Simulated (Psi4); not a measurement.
# GeS (germanium sulfide) at MP3/aug-cc-pVTZ, part 2 of 2

Psi4 1.11.

## 3. The doublet anion

calc.py

```python
import psi4

psi4.set_memory(1600000000)
psi4.set_num_threads(1)
psi4.set_output_file('psi4.out', False)

mol = psi4.geometry("""
-1 2
S      0.00000000     0.00000000     0.00000000
Ge     0.00000000     0.00000000     3.80229148
units bohr
symmetry c1
""")

psi4.set_options({
    'basis': 'aug-cc-pVTZ',
    'reference': 'uhf',
    'puream': True,
    'e_convergence': 1e-09,
    'd_convergence': 1e-08,
    'scf_type': 'pk',
    'num_frozen_docc': 14,
    'maxiter': 200,
    'mp_type': 'conv',
})

result = psi4.energy("mp3", molecule=mol)
print(f'total energy {result:.8f} hartree = {result * 27.211386:.5f} eV')
```

On the command line:

```sh
$ python calc.py
```

psi4.out:

```text
Psi4 1.11 release

   => Loading Basis Set <=

    Name: AUG-CC-PVTZ
    Role: ORBITAL
    Keyword: BASIS

         ---------------------------------------------------------
                                   SCF
                              UHF Reference
                        1 Threads,   1525 MiB Core
         ---------------------------------------------------------

  ==> Geometry <==

    Molecular point group: c1
    Full point group: C_inf_v

    Geometry (in Bohr), charge = -1, multiplicity = 2:

       Center              X                  Y                   Z               Mass
    ------------   -----------------  -----------------  -----------------  -----------------
         S            0.000000000000     0.000000000000    -2.654275576753    31.972071174400
         GE           0.000000000000     0.000000000000     1.148015903247    73.921177761000

  Running in c1 symmetry.

  Rotational constants: A = ************  B =      0.18657  C =      0.18657 [cm^-1]
  Rotational constants: A = ************  B =   5593.10208  C =   5593.10208 [MHz]
  Nuclear repulsion =  134.655641918330787

  Charge       = -1
  Multiplicity = 2
  Electrons    = 49
  Nalpha       = 25
  Nbeta        = 24

  ==> Algorithm <==

  SCF Algorithm Type is PK.
  DIIS enabled.
  MOM disabled.
  Fractional occupation disabled.
  Guess Type is SAD.
  Energy threshold   = 1.00e-09
  Density threshold  = 1.00e-08
  Integral threshold = 1.00e-12

  ==> Primary Basis <==

  Basis Set: AUG-CC-PVTZ
    Blend: AUG-CC-PVTZ
    Number of shells: 35
    Number of basis functions: 109
    Number of Cartesian functions: 128
    Spherical Harmonics?: true
    Max angular momentum: 3

  ==> Integral Setup <==

  Using in-core PK algorithm.
   Calculation information:
      Number of atoms:                   2
      Number of AO shells:              35
      Number of primitives:            187
      Number of atomic orbitals:       128
      Number of basis functions:       109

      Integral cutoff                 1.00e-12
      Number of threads:                 1

  Performing in-core PK
  Using 35946020 doubles for integral storage.
  We computed 198756 shell quartets total.
  Whereas there are 198765 unique shell quartets.

  ==> DiskJK: Disk-Based J/K Matrices <==

    J tasked:                  Yes
    K tasked:                  Yes
    wK tasked:                  No
    Memory [MiB]:             1144
    Schwarz Cutoff:          1E-12

  Minimum eigenvalue in the overlap matrix is 3.6137715802E-04.
  Reciprocal condition number of the overlap matrix is 7.2837399992E-05.
    Using symmetric orthogonalization.

  ==> Pre-Iterations <==

  SCF Guess: Superposition of Atomic Densities via on-the-fly atomic UHF (no occupation information).

   -------------------------
    Irrep   Nso     Nmo
   -------------------------
     A        109     109
   -------------------------
    Total     109     109
   -------------------------

  ==> Iterations <==

                        Total Energy        Delta E     RMS |[F,P]|

   @UHF iter SAD: -2468.47969447388232   -2.46848e+03   0.00000e+00
   @UHF iter   1: -2471.69420940371901   -3.21451e+00   1.90963e-02 ADIIS/DIIS
   @UHF iter   2: -2471.99584935943903   -3.01640e-01   1.69152e-02 ADIIS/DIIS
   @UHF iter   3: -2472.97224466169109   -9.76395e-01   1.34776e-03 ADIIS/DIIS
   @UHF iter   4: -2472.99283556529599   -2.05909e-02   6.40268e-04 ADIIS/DIIS
   @UHF iter   5: -2472.99653104808021   -3.69548e-03   1.64948e-04 ADIIS/DIIS
   @UHF iter   6: -2472.99730359136356   -7.72543e-04   9.08052e-05 DIIS
   @UHF iter   7: -2472.99754631910082   -2.42728e-04   4.51975e-05 DIIS
   @UHF iter   8: -2472.99764202949973   -9.57104e-05   2.23807e-05 DIIS
   @UHF iter   9: -2472.99766963401680   -2.76045e-05   1.13787e-05 DIIS
   @UHF iter  10: -2472.99767880919035   -9.17517e-06   5.87910e-06 DIIS
   @UHF iter  11: -2472.99768167073989   -2.86155e-06   3.93247e-06 DIIS
   @UHF iter  12: -2472.99768332959957   -1.65886e-06   2.47004e-06 DIIS
   @UHF iter  13: -2472.99768416502684   -8.35427e-07   9.52226e-07 DIIS
   @UHF iter  14: -2472.99768424969534   -8.46685e-08   3.34768e-07 DIIS
   @UHF iter  15: -2472.99768425671118   -7.01584e-09   1.09876e-07 DIIS
   @UHF iter  16: -2472.99768425735783   -6.46651e-10   4.76483e-08 DIIS
   @UHF iter  17: -2472.99768425749744   -1.39607e-10   1.95939e-08 DIIS
   @UHF iter  18: -2472.99768425752973   -3.22871e-11   8.54133e-09 DIIS
  Energy and wave function converged.

  ==> Post-Iterations <==

   @Spin Contamination Metric:   1.899216956E-02
   @S^2 Expected:                7.500000000E-01
   @S^2 Observed:                7.689921696E-01
   @S   Expected:                5.000000000E-01
   @S   Observed:                5.000000000E-01

    Orbital Energies [Eh]
    ---------------------

    Alpha Occupied:

       1A   -405.031588     2A    -91.714445     3A    -51.937675
       4A    -46.025256     5A    -46.024796     6A    -46.022773
       7A     -8.718929     8A     -6.981825     9A     -6.400904
      10A     -6.399343    11A     -6.398112    12A     -4.956481
      13A     -4.956381    14A     -4.950842    15A     -1.431757
      16A     -1.430405    17A     -1.427826    18A     -1.425642
      19A     -1.423466    20A     -0.718324    21A     -0.386962
      22A     -0.201331    23A     -0.173946    24A     -0.169027
      25A     -0.029471

    Alpha Virtual:

      26A      0.154858    27A      0.157762    28A      0.168962
      29A      0.174833    30A      0.223386    31A      0.226504
      32A      0.246150    33A      0.249177    34A      0.292214
      35A      0.292302    36A      0.296069    37A      0.341881
      38A      0.346479    39A      0.364850    40A      0.416767
      41A      0.472437    42A      0.485082    43A      0.485366
      44A      0.485619    45A      0.486645    46A      0.570223
      47A      0.576178    48A      0.584766    49A      0.646838
      50A      0.647027    51A      0.686892    52A      0.686913
      53A      0.713246    54A      0.719661    55A      0.720423
      56A      0.765472    57A      0.765625    58A      0.781294
      59A      0.826884    60A      0.828357    61A      0.840689
      62A      0.842852    63A      0.847501    64A      0.985898
      65A      0.985914    66A      0.990731    67A      1.097117
      68A      1.097117    69A      1.131383    70A      1.132174
      71A      1.197257    72A      1.255333    73A      1.255689
      74A      1.309095    75A      1.385871    76A      1.389083
      77A      1.587856    78A      1.637982    79A      1.637983
      80A      1.664820    81A      1.664827    82A      1.697787
      83A      1.697950    84A      1.725987    85A      1.730382
      86A      1.774330    87A      1.848616    88A      1.854757
      89A      1.916774    90A      2.145746    91A      2.148841
      92A      2.289224    93A      2.289229    94A      2.336763
      95A      2.466355    96A      2.469089    97A      2.605183
      98A      2.605184    99A      2.621270   100A      2.683643
     101A      2.687006   102A      2.690456   103A      2.690699
     104A      2.722164   105A      2.870656   106A      2.874367
     107A      3.108515   108A      4.553882   109A      5.398073

    Beta Occupied:

       1A   -405.030390     2A    -91.713232     3A    -51.937460
       4A    -46.024689     5A    -46.022761     6A    -46.022156
       7A     -8.717582     8A     -6.979796     9A     -6.398972
      10A     -6.398435    11A     -6.394442    12A     -4.956358
      13A     -4.951364    14A     -4.946868    15A     -1.431426
      16A     -1.428202    17A     -1.428052    18A     -1.423130
      19A     -1.421169    20A     -0.707797    21A     -0.345989
      22A     -0.170916    23A     -0.157978    24A     -0.155114

    Beta Virtual:

      25A      0.157042    26A      0.158580    27A      0.165014
      28A      0.172486    29A      0.229681    30A      0.230349
      31A      0.243094    32A      0.251130    33A      0.272946
      34A      0.297740    35A      0.305472    36A      0.309326
      37A      0.348049    38A      0.359652    39A      0.367216
      40A      0.426428    41A      0.473407    42A      0.487632
      43A      0.488580    44A      0.489164    45A      0.502239
      46A      0.584966    47A      0.587545    48A      0.609054
      49A      0.680386    50A      0.681116    51A      0.701947
      52A      0.702029    53A      0.720264    54A      0.723489
      55A      0.738871    56A      0.772109    57A      0.774296
      58A      0.794287    59A      0.827950    60A      0.838311
      61A      0.844762    62A      0.846510    63A      0.860383
      64A      0.991990    65A      0.994668    66A      0.997970
      67A      1.099279    68A      1.099293    69A      1.132445
      70A      1.147629    71A      1.200141    72A      1.259302
      73A      1.260267    74A      1.312521    75A      1.387051
      76A      1.401039    77A      1.591796    78A      1.659187
      79A      1.659251    80A      1.683038    81A      1.683715
      82A      1.711083    83A      1.712253    84A      1.725690
      85A      1.749441    86A      1.782394    87A      1.851452
      88A      1.868610    89A      1.921385    90A      2.147723
      91A      2.166933    92A      2.293571    93A      2.293584
      94A      2.339463    95A      2.466591    96A      2.479439
      97A      2.609976    98A      2.609985    99A      2.622853
     100A      2.683290   101A      2.693126   102A      2.693240
     103A      2.694084   104A      2.725358   105A      2.870791
     106A      2.882672   107A      3.111416   108A      4.556747
     109A      5.400913

    Final Occupation by Irrep:
              A
    DOCC [    24 ]
    SOCC [     1 ]
    NA   [    25 ]
    NB   [    24 ]

  @UHF Final Energy: -2472.99768425752973

   => Energetics <=

    Nuclear Repulsion Energy =            134.6556419183307867
    One-Electron Energy =               -3724.8048858652327908
    Two-Electron Energy =                1117.1515596893721067
    Total Energy =                      -2472.9976842575297269

  UHF NO Occupations:
  HONO-2 :   23  A 1.9976792
  HONO-1 :   24  A 1.9937902
  HONO-0 :   25  A 1.0000000
  LUNO+0 :   26  A 0.0062098
  LUNO+1 :   27  A 0.0023208
  LUNO+2 :   28  A 0.0005644
  LUNO+3 :   29  A 0.0003203

Computation Completed

Properties will be evaluated at   0.000000,   0.000000,   0.000000 [a0]

Properties computed using the SCF density matrix

 Multipole Moments:

 ------------------------------------------------------------------------------------
     Multipole            Electronic (a.u.)      Nuclear  (a.u.)        Total (a.u.)
 ------------------------------------------------------------------------------------

 L = 1.  Multiply by 2.5417464519 to convert [e a0] to [Debye]
 Dipole X            :          0.0000000            0.0000000            0.0000000
 Dipole Y            :         -0.0000000            0.0000000           -0.0000000
 Dipole Z            :          6.3894003           -5.7319003            0.6575000
 Magnitude           :                                                    0.6575000

 ------------------------------------------------------------------------------------

	total time  =         55 seconds =       0.92 minutes
 MINTS: Wrapper to libmints.

   Calculation information:
      Number of threads:                 1
      Number of atoms:                   2
      Number of AO shells:              35
      Number of SO shells:              35
      Number of primitives:            187
      Number of atomic orbitals:       128
      Number of basis functions:       109

      Number of irreps:                  1
      Integral cutoff                 1.00e-12
      Number of functions per irrep: [ 109 ]

 OEINTS: Overlap, kinetic, potential, dipole, and quadrupole integrals
         stored in file 35.

      Computing two-electron integrals...done
      Computed 3568746 non-zero two-electron integrals.
        Stored in file 33.

  Module OCC Options:
  ----------------------------------------------------------------------------
  ACTIVE                        => (empty)
  BASIS_RELATIVISTIC            => (empty)
  BENCH                         => (empty)
  CACHELEVEL                    => (empty)
  CCL_ENERGY                    => (empty)
  CC_MAXITER                    => (empty)
  CC_TYPE                       => (empty)
  CEPA_OS_SCALE                 => (empty)
  CEPA_SOS_SCALE                => (empty)
  CEPA_SS_SCALE                 => (empty)
  CEPA_TYPE                     => (empty)
  CI_TYPE                       => (empty)
  CUBEPROP_BASIS_FUNCTIONS      => (empty)
  CUBEPROP_FILEPATH             => (empty)
  CUBEPROP_ISOCONTOUR_THRESHOLD => (empty)
  CUBEPROP_ORBITALS             => (empty)
  CUBEPROP_TASKS                => (empty)
  CUBIC_BASIS_TOLERANCE         => (empty)
  CUBIC_BLOCK_MAX_POINTS        => (empty)
  CUBIC_GRID_OVERAGE            => (empty)
  CUBIC_GRID_SPACING            => (empty)
  CUTOFF                        => (empty)
  DDX                           => (empty)
  DEBUG                         => (empty)
  DERTYPE                       => (empty)
  DF_BASIS_CC                   => (empty)
  DIE_IF_NOT_CONVERGED          => (empty)
  DIIS_MAX_VECS                 => (empty)
  DIIS_MIN_VECS                 => (empty)
  DKH_ORDER                     => (empty)
  DOCC                          => (empty)
  DO_DIIS                       => (empty)
  DO_LEVEL_SHIFT                => (empty)
  DO_SCS                        => (empty)
  DO_SOS                        => (empty)
  E3_SCALE                      => (empty)
  EA_POLES                      => (empty)
  EKT_EA                        => (empty)
  EKT_IP                        => (empty)
  EP_EA_POLES                   => (empty)
  EP_IP_POLES                   => (empty)
  EP_MAXITER                    => (empty)
  EXTERNAL_POTENTIAL_SYMMETRY   => (empty)
  E_CONVERGENCE                 => 1e-09           !
  FREEZE_CORE                   => (empty)
  FREEZE_CORE_POLICY            => (empty)
  FROZEN_DOCC                   => (empty)
  FROZEN_UOCC                   => (empty)
  INTEGRAL_PACKAGE              => (empty)
  IP_POLES                      => (empty)
  LEVEL_SHIFT                   => (empty)
  LITERAL_CFOUR                 => (empty)
  LS_THC_BASIS_TOLERANCE        => (empty)
  LS_THC_DF                     => (empty)
  LS_THC_PRUNING_SCHEME         => (empty)
  LS_THC_RADIAL_POINTS          => (empty)
  LS_THC_SPHERICAL_POINTS       => (empty)
  LS_THC_S_EPSILON              => (empty)
  LS_THC_WEIGHTS_TOLERANCE      => (empty)
  MAT_NUM_COLUMN_PRINT          => (empty)
  MAX_MOGRAD_CONVERGENCE        => (empty)
  MAX_RADIAL_MOMENT             => (empty)
  MBIS_D_CONVERGENCE            => (empty)
  MBIS_MAXITER                  => (empty)
  MBIS_PRUNING_SCHEME           => (empty)
  MBIS_RADIAL_POINTS            => (empty)
  MBIS_SPHERICAL_POINTS         => (empty)
  MOGRAD_DAMPING                => (empty)
  MOLDEN_WITH_VIRTUAL           => (empty)
  MO_MAXITER                    => (empty)
  MO_READ                       => (empty)
  MO_STEP_MAX                   => (empty)
  MO_WRITE                      => (empty)
  MP2_OS_SCALE                  => (empty)
  MP2_SOS_SCALE                 => (empty)
  MP2_SOS_SCALE2                => (empty)
  MP2_SS_SCALE                  => (empty)
  MP2_TYPE                      => (empty)
  MP_TYPE                       => CONV            !
  NAT_ORBS                      => (empty)
  NUM_FROZEN_DOCC               => 14              !
  NUM_FROZEN_UOCC               => (empty)
  NUM_GPUS                      => (empty)
  OCC_ORBS_PRINT                => (empty)
  OEPROP                        => (empty)
  OPT_METHOD                    => (empty)
  ORBITAL_OPTIMIZER_PACKAGE     => (empty)
  ORB_OPT                       => FALSE           !
  ORB_RESP_SOLVER               => (empty)
  ORTH_TYPE                     => (empty)
  OS_SCALE                      => (empty)
  PARENT_SYMMETRY               => (empty)
  PCG_BETA_TYPE                 => (empty)
  PCG_CONVERGENCE               => (empty)
  PCG_MAXITER                   => (empty)
  PCM                           => (empty)
  PE                            => (empty)
  PRINT                         => (empty)
  PRINT_NOONS                   => (empty)
  PROPERTIES                    => (empty)
  PROPERTIES_ORIGIN             => (empty)
  PUREAM                        => TRUE            !
  QC_MODULE                     => (empty)
  RAS1                          => (empty)
  RAS2                          => (empty)
  RAS3                          => (empty)
  RAS4                          => (empty)
  RELATIVISTIC                  => (empty)
  RELAXED                       => (empty)
  REMP_A                        => (empty)
  RESTRICTED_DOCC               => (empty)
  RESTRICTED_UOCC               => (empty)
  RMS_MOGRAD_CONVERGENCE        => (empty)
  R_CONVERGENCE                 => (empty)
  SCF_TYPE                      => PK              !
  SCREENING                     => (empty)
  SCS_TYPE                      => (empty)
  SOCC                          => (empty)
  SOS_TYPE                      => (empty)
  SPIN_SCALE_TYPE               => NONE            !
  SS_SCALE                      => (empty)
  SYMMETRIZE                    => (empty)
  TPDM_ABCD_TYPE                => (empty)
  WFN                           => (empty)
  WFN_TYPE                      => OMP3            !
  WRITER_FILE_LABEL             => (empty)
  ZORA_BASIS_TOLERANCE          => (empty)
  ZORA_NR_DEBUG                 => (empty)
  ZORA_PRUNING_SCHEME           => (empty)
  ZORA_RADIAL_POINTS            => (empty)
  ZORA_SPHERICAL_POINTS         => (empty)

 ==============================================================================
 ==============================================================================
 ==============================================================================

                             MP3

 ==============================================================================
 ==============================================================================
 ==============================================================================

	MO spaces per irreps...

	IRREP   FC   AOCC  BOCC  AVIR    BVIR  FV
	==========================================
	   A    14    11    10    84     85     0
	==========================================

	Computing MP2 energy using SCF MOs (Canonical MP2)...
	==============================================================================
	Nuclear Repulsion Energy (a.u.)    :   134.65564191833079
	SCF Energy (a.u.)                  : -2472.99768425752973
	REF Energy (a.u.)                  : -2472.99768425752973
	Alpha-Alpha Contribution (a.u.)    :    -0.05155397031106
	Alpha-Beta Contribution (a.u.)     :    -0.24684850644389
	Beta-Beta Contribution (a.u.)      :    -0.04442786014626
	Scaled_SS Correlation Energy (a.u.):    -0.03199394348577
	Scaled_OS Correlation Energy (a.u.):    -0.29621820773267
	SCS-MP2 Total Energy (a.u.)        : -2473.32589640874812
	SOS-MP2 Total Energy (a.u.)        : -2473.31858731590683
	SCSN-MP2 Total Energy (a.u.)       : -2473.16661227913482
	SCS-MP2-VDW Total Energy (a.u.)    : -2473.36164126100675
	SOS-PI-MP2 Total Energy (a.u.)     : -2473.34327216655129
	MP2 Correlation Energy (a.u.)      :    -0.34283033690121
	MP2 Total Energy (a.u.)            : -2473.34051459443072
	==============================================================================

	Computing MP3 energy using SCF MOs (Canonical MP3)...
	==============================================================================
	Nuclear Repulsion Energy (a.u.)    :   134.65564191833079
	SCF Energy (a.u.)                  : -2472.99768425752973
	REF Energy (a.u.)                  : -2472.99768425752973
	Alpha-Alpha Contribution (a.u.)    :    -0.04922513116673
	Alpha-Beta Contribution (a.u.)     :    -0.26645943893489
	Beta-Beta Contribution (a.u.)      :    -0.04179144155320
	MP2.5 Correlation Energy (a.u.)    :    -0.35015317427792
	MP2.5 Total Energy (a.u.)          : -2473.34783743180742
	SCS-MP3 Total Energy (a.u.)        : -2473.32955782743647
	3rd Order Energy (a.u.)            :    -0.01464567475387
	MP3 Correlation Energy (a.u.)      :    -0.35747601165482
	MP3 Total Energy (a.u.)            : -2473.35516026918458
	==============================================================================

	total time  =         22 seconds =       0.37 minutes
```

On the terminal:

```text
total energy -2473.35516027 hartree = -67303.42198 eV
```

It took 1.9 min on 1 thread of Intel Xeon Platinum 8375C at 2.90GHz (Ice Lake), shared host; peak memory 1.3 GiB.

## 4. Outcome

The summary covers parts 1 to 2.

At MP3/aug-cc-pVTZ, 14 core orbitals frozen:

| quantity | value |
| --- | --- |
| singlet GeS: total energy | -2473.33820 Eh |
| singlet GeS: HOMO energy (Hartree–Fock orbitals) | -10.27 eV |
| singlet GeS: LUMO energy (Hartree–Fock orbitals) | 0.25 eV |
| singlet GeS: HOMO–LUMO gap (Hartree–Fock orbitals) | 10.52 eV |
| singlet GeS: correlation energy (14 core orbitals frozen) | -348.7 mEh |
| doublet anion: total energy | -2473.35516 Eh |
| doublet anion: HOMO energy (Hartree–Fock orbitals) (highest over α and β) | -0.80 eV |
| doublet anion: LUMO energy (Hartree–Fock orbitals) (lowest over α and β) | 4.21 eV |
| doublet anion: correlation energy (14 core orbitals frozen) | -357.5 mEh |
| doublet anion: ⟨S²⟩ of the reference determinant | 0.769 |
| vertical electron affinity (to the doublet anion) | 0.462 eV |

At fixed nuclei the extra electron is bound by 0.46 eV (44.5 kJ/mol).
